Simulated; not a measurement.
# Sr (sc type): how the settings move a single-point run

How sensitive is a single-point run of Sr (sc type) to its settings? A reference run comes first, then one run with altered input.

Computed with an electronic-structure code (reference: DFT, PBE, all-electron PAW with datasets made for the crystal, scalar-relativistic, unless a step's input says otherwise).

## (1) Starting point

The structure is cubic, space group Pm-3m (No. 221). The conventional cell has a = 3.543 Å, b = 3.543 Å, c = 3.543 Å, α = 90.00°, β = 90.00°, γ = 90.00°. Sr (site symmetry m-3m) is surrounded by 6 Sr at 3.54 Å.

Coordinates:

```cif
data_structure
_symmetry_space_group_name_H-M 'P 1'
_symmetry_Int_Tables_number 1
_cell_length_a 3.5432
_cell_length_b 3.5432
_cell_length_c 3.5432
_cell_angle_alpha 90.000
_cell_angle_beta 90.000
_cell_angle_gamma 90.000
_cell_volume 44.48
loop_
_atom_site_label
_atom_site_type_symbol
_atom_site_fract_x
_atom_site_fract_y
_atom_site_fract_z
_atom_site_occupancy
Sr1 Sr 0.00000 0.00000 0.00000 1
```

## (2) Reference

Contents of input.yaml:

```yaml
crystal:
  lattice:
    - [3.5431732066, 0.0, 0.0]
    - [0.0, 3.5431732066, 0.0]
    - [0.0, 0.0, 3.5431732066]
  atoms:
    - { symbol: Sr, position: [0.0, 0.0, 0.0] }
kpoints:
  mp_grid: { grid: [10, 10, 10] }
scf:
  occupations: { method: fermi_dirac, width: 0.05 }
hamiltonian:
  xc: pbe
  pseudopotentials: { kind: all_electron, datasets: crystal }
output:
  forces: true
  stress: true
  eigenvalues: true
```

Started as:

```sh
$ dft run input.yaml --threads 1 --pin off --max-ram 2048MiB --backend cpu --events-out ev --progress --plain --runs-dir out
```

Excerpt of the output:

```text
[...]
Basis set: ecut = 220 eV, 341 PW (Γ), exchange–correlation on 36×36×36 points (8 copies of the dense FFT grid, shifted against one another)
[...]
k-points: 56 of 1000
[...]
SCF iter   1: F=—  HF=-86518.633219 eV  |F-HF|=—  |Δ(HF+E_count)|=         —  Δρ=9.81e-3  dr2=6.50e-2  ethr=6.45e-4  ⟨swp⟩=3.4  Hψ=3331  notcnv=0
preconditioner: auto → none  [metal: Δε(μ)=0.097 eV  Ē_g=3.706 eV  σ=0.050 eV  W_gap=0.43  n_scr=6 (ndim 8)  ℏωp=7.9 eV  f_vac=0.000  D(μ)=0.76/eV (n_scr^D=0)  sad-step TF]
SCF iter   2: F=—  HF=-86518.635051 eV  |F-HF|=—  |Δ(HF+E_count)|=   1.83e-3  Δρ=6.54e-3  dr2=3.49e-2  ethr=6.45e-4  ⟨swp⟩=2.0  Hψ=1001  notcnv=0
[...]
SCF iter   5: F=—  HF=-86518.636177 eV  |F-HF|=—  |Δ(HF+E_count)|=   3.46e-6  Δρ=3.14e-5  dr2=5.34e-7  ethr=2.03e-7  ⟨swp⟩=2.6  Hψ=828  notcnv=0
SCF iter   6: F=-86518.636178 eV  HF=-86518.636178 eV  |F-HF|=5.54e-9  |Δ(HF+E_count)|=   4.87e-7  Δρ=5.76e-6  dr2=6.40e-9  ethr=5.34e-9  ⟨swp⟩=3.1  Hψ=880  notcnv=0
[...]
SCF converged after 6 iterations
Free energy (F): -86518.636178 eV
[...]
E sigma→0 (E₀):  -86518.633074 eV
[...]
Fermi energy:    7.541384 eV
[...]
  P = ⅓ Tr σ = 2.7534 GPa (27.534 kbar)
[...]
```

Wall time 3.2 s (1 thread of Arm Neoverse V1, shared host); peak memory 0.29 GiB.

## (3) Changed: mixing.algorithm msr1, mixing.beta 0.2, xc rpbe, xc_grid 3

Changes to input.yaml since step 2:

```diff
@@ -11,4 +11,5 @@
   occupations: { method: fermi_dirac, width: 0.05 }
+  mixing: { algorithm: msr1, beta: 0.2 }
 hamiltonian:
-  xc: pbe
+  xc: rpbe
   pseudopotentials: { kind: all_electron, datasets: crystal }
@@ -18 +19,3 @@
   eigenvalues: true
+basis:
+  xc_grid: 3
```

Started as:

```sh
$ dft run input.yaml --threads 1 --pin off --max-ram 2048MiB --backend cpu --events-out ev --progress --plain --runs-dir out
```

The log of the run:

```text
hamiltonian.pseudopotentials.datasets: crystal makes datasets for this crystal and solves the spheres of its atoms anew in each pass: cutoff 220.0 eV, the density's 880.0 eV; for an error of 0.50 meV an atom under PBE, 0.5 meV for the cell; an energy difference from a run of another recipe may be off by several times the error for the cell, under r2SCAN by more, where some 0.1 meV an atom stays at smaller errors; Sr in spheres of 1.376 Å, 10 of its electrons in bands
Engine: dft
Pseudopotentials: kind: all_electron
Pseudopotential: Sr, paw, valence charge 10, recommended cutoff 220 eV (normal), Koelling and Harmon's equation, gaussian nucleus
Functional definition: RPBE
  parameter kappa = 0.804
  parameter beta = 0.06672455060314922
  exchange = rpbe_x(kappa = kappa, mu = beta*pi^2/3)
  correlation = pbe_c(beta = beta)
Crystal: 1 atoms, lattice volume = 44.481 Å³
Basis set: ecut = 220 eV, 341 PW (Γ), exchange–correlation on 54×54×54 points (27 copies of the dense FFT grid, shifted against one another)
Bands: 9, of which v1, the nominal top of the filled ones, is band 5 counted from 1 (4 counted from 0)
Symmetry: 48 space group operations
Space group: Pm-3m (ITA 221), of the structure as read, at distance tolerance 3.5e-5 Å
k-points: 56 of 1000
Non-local potential: Sr, projectors of the file, l = 0: 2, l = 1: 2, l = 2: 2
PAW form: soft (Blöchl's): semilocal exchange-correlation on the pseudo side does not see the compensation charge
PAW one-centre angular grid: Sr, 110 points (default); XC on its mesh's 1893 points in the sphere
Initial density: superposition of atomic densities (neutral atoms: chi_scale 0, normalization atom)
Initial wavefunctions: pseudopotential atomic-orbital guess
Functional: x = rpbe, c = pbe(β = 0.06672455060314922)
iter 1 solved again at ethr=7.32e-4 eV; its pass at ethr=1.00e-1 eV (dr2=7.32e-2 eV) is discarded
SCF iter   1: F=—  HF=-86525.369000 eV  |F-HF|=—  |Δ(HF+E_count)|=         —  Δρ=1.04e-2  dr2=7.38e-2  ethr=7.32e-4  ⟨swp⟩=3.3  Hψ=3324  notcnv=0
preconditioner: auto → none  [metal: Δε(μ)=0.051 eV  Ē_g=3.723 eV  σ=0.050 eV  W_gap=0.23  n_scr=6 (ndim 8)  ℏωp=7.9 eV  f_vac=0.000  D(μ)=0.85/eV (n_scr^D=6)  sad-step TF]
SCF iter   2: F=—  HF=-86525.372278 eV  |F-HF|=—  |Δ(HF+E_count)|=   3.28e-3  Δρ=9.04e-3  dr2=5.94e-2  ethr=7.32e-4  ⟨swp⟩=2.0  Hψ=830  notcnv=0
iter 3 solved again at ethr=4.18e-5 eV; its pass at ethr=5.94e-4 eV (dr2=4.18e-3 eV) is discarded
SCF iter   3: F=—  HF=-86525.382200 eV  |F-HF|=—  |Δ(HF+E_count)|=   9.92e-3  Δρ=2.19e-3  dr2=4.11e-3  ethr=4.18e-5  ⟨swp⟩=2.1  Hψ=2414  notcnv=0
SCF iter   4: F=—  HF=-86525.382915 eV  |F-HF|=—  |Δ(HF+E_count)|=   7.14e-4  Δρ=7.05e-4  dr2=2.93e-4  ethr=4.11e-5  ⟨swp⟩=2.5  Hψ=958  notcnv=0
SCF iter   5: F=—  HF=-86525.382966 eV  |F-HF|=—  |Δ(HF+E_count)|=   5.16e-5  Δρ=8.67e-5  dr2=3.08e-6  ethr=2.93e-6  ⟨swp⟩=2.7  Hψ=858  notcnv=0
SCF iter   6: F=—  HF=-86525.382968 eV  |F-HF|=—  |Δ(HF+E_count)|=   1.65e-6  Δρ=1.37e-5  dr2=7.67e-8  ethr=3.08e-8  ⟨swp⟩=3.4  Hψ=938  notcnv=0
SCF iter   7: F=-86525.382968 eV  HF=-86525.382968 eV  |F-HF|=2.87e-9  |Δ(HF+E_count)|=   5.75e-8  Δρ=6.50e-6  dr2=1.51e-8  ethr=7.67e-10  ⟨swp⟩=3.1  Hψ=1056  notcnv=0
SCF 1 converged in 7 iterations: F = -86525.382968 eV  dr2 = 1.51e-8
  Residual-converged pass: ⟨swp⟩=3.6  Hψ=914  notcnv=0  max |occ|·‖R‖ = 3.7e-6 eV (tolerance 3.7e-6 eV)  dr2=1.53e-8  dr2_onsite=4.80e-9  max |Δocc| = 2.0e-9
SCF converged after 7 iterations
Free energy (F): -86525.382968 eV
Harris-Foulkes:  -86525.382968 eV  (|F-HF|=2.87e-9)
Internal energy: -86525.376417 eV  (E = F + TS)
E sigma→0 (E₀):  -86525.379692 eV
Entropy (-TS):   -0.006551 eV (-6.551 meV/atom)
Past the cutoff: the bands carry plane waves up to 1.75 times it, of which those up to 1.5 times it add -0.000464 eV an atom, each by itself; the spheres take 0.000103 eV an atom off the energy for waves past 1.75 times it
By the cutoff:   a pressure is off by up to 0.004 GPa (1.2 times the spheres' own share and the shells' term, over an atom's volume, and 0.004 GPa: a bound that held against runs at twice the plane waves)
Past the cutoffs: a stress includes 0.0015 GPa for waves and charges beyond them, in addition to the slope of what the spheres take
In the spheres:  the bands' charges fall short by 1.8e-6 e at most (sound up to 1e-3)
Fermi energy:    7.655806 eV
--- Per-component energies (eV) ---
  The terms above E_closure are by the made datasets' own strengths, without shells solved beside the bands.
--- Forces (eV/Å), atoms counted from 1 ---
  atom   1  Sr    -0.00000000    -0.00000000    -0.00000000
  max |Σ_I F_I| component: 3.60e-33 eV/Å
--- Stress (GPa, compression-positive) ---
        3.623407       0.000000       0.000000
        0.000000       3.623407       0.000000
        0.000000       0.000000       3.623407
  P = ⅓ Tr σ = 3.6234 GPa (36.234 kbar)
--- Band table (eV; the first three rows and the last of 56) ---
  k-point 0: bands = ["-28.8157", "-10.5546", "-10.5546", "-10.5546", "4.0906", "8.4154", "8.4154", "13.7314"]
  k-point 1: bands = ["-28.8110", "-10.6137", "-10.5495", "-10.5495", "4.2558", "8.4744", "8.5276", "13.3155"]
  k-point 2: bands = ["-28.7988", "-10.7649", "-10.5363", "-10.5363", "4.7178", "8.6378", "8.7537", "12.5569"]
  k-point 55: bands = ["-28.6725", "-10.9745", "-10.9745", "-10.9745", "8.0844", "8.0844", "8.0844", "12.4532"]
```

Wall time 3.3 s (1 thread of Arm Neoverse V1, shared host); peak memory 0.29 GiB.

Total energies don't compare across a change of functional; the pressure goes from 2.8 to 3.6 GPa. The numerical grids changed too.

## (4) All runs together

| run | ending | energy change | pressure (GPa) | gap (eV) | force (eV/Å) | cycles | time |
| --- | --- | --- | --- | --- | --- | --- | --- |
| reference | converged | - | 2.8 | 0.00 | 0.00 | 6 | 3.2 s |
| 1: mixing.algorithm msr1, mixing.beta 0.2, xc rpbe, xc_grid 3 | converged | not comparable | 3.6 | 0.00 | 0.00 | 7 | 3.3 s |

Residual by cycle in the longest SCF loop of each run; runs are numbered as in the table. The quantity is the density residual dr2, in eV.

| cycle | reference | run 1 |
| --- | --- | --- |
| 1 | 0.065 | 0.0738 |
| 2 | 0.0349 | 0.0594 |
| 3 | 4.0e-4 | 0.00411 |
| 4 | 2.0e-5 | 2.9e-4 |
| 5 | 5.3e-7 | 3.1e-6 |
| 6 | 6.4e-9 | 7.7e-8 |
| 7 | - | 1.5e-8 |

**Reading.** Total energies don't compare across a change of functional; the pressure goes from 2.8 to 3.6 GPa. The numerical grids changed too.
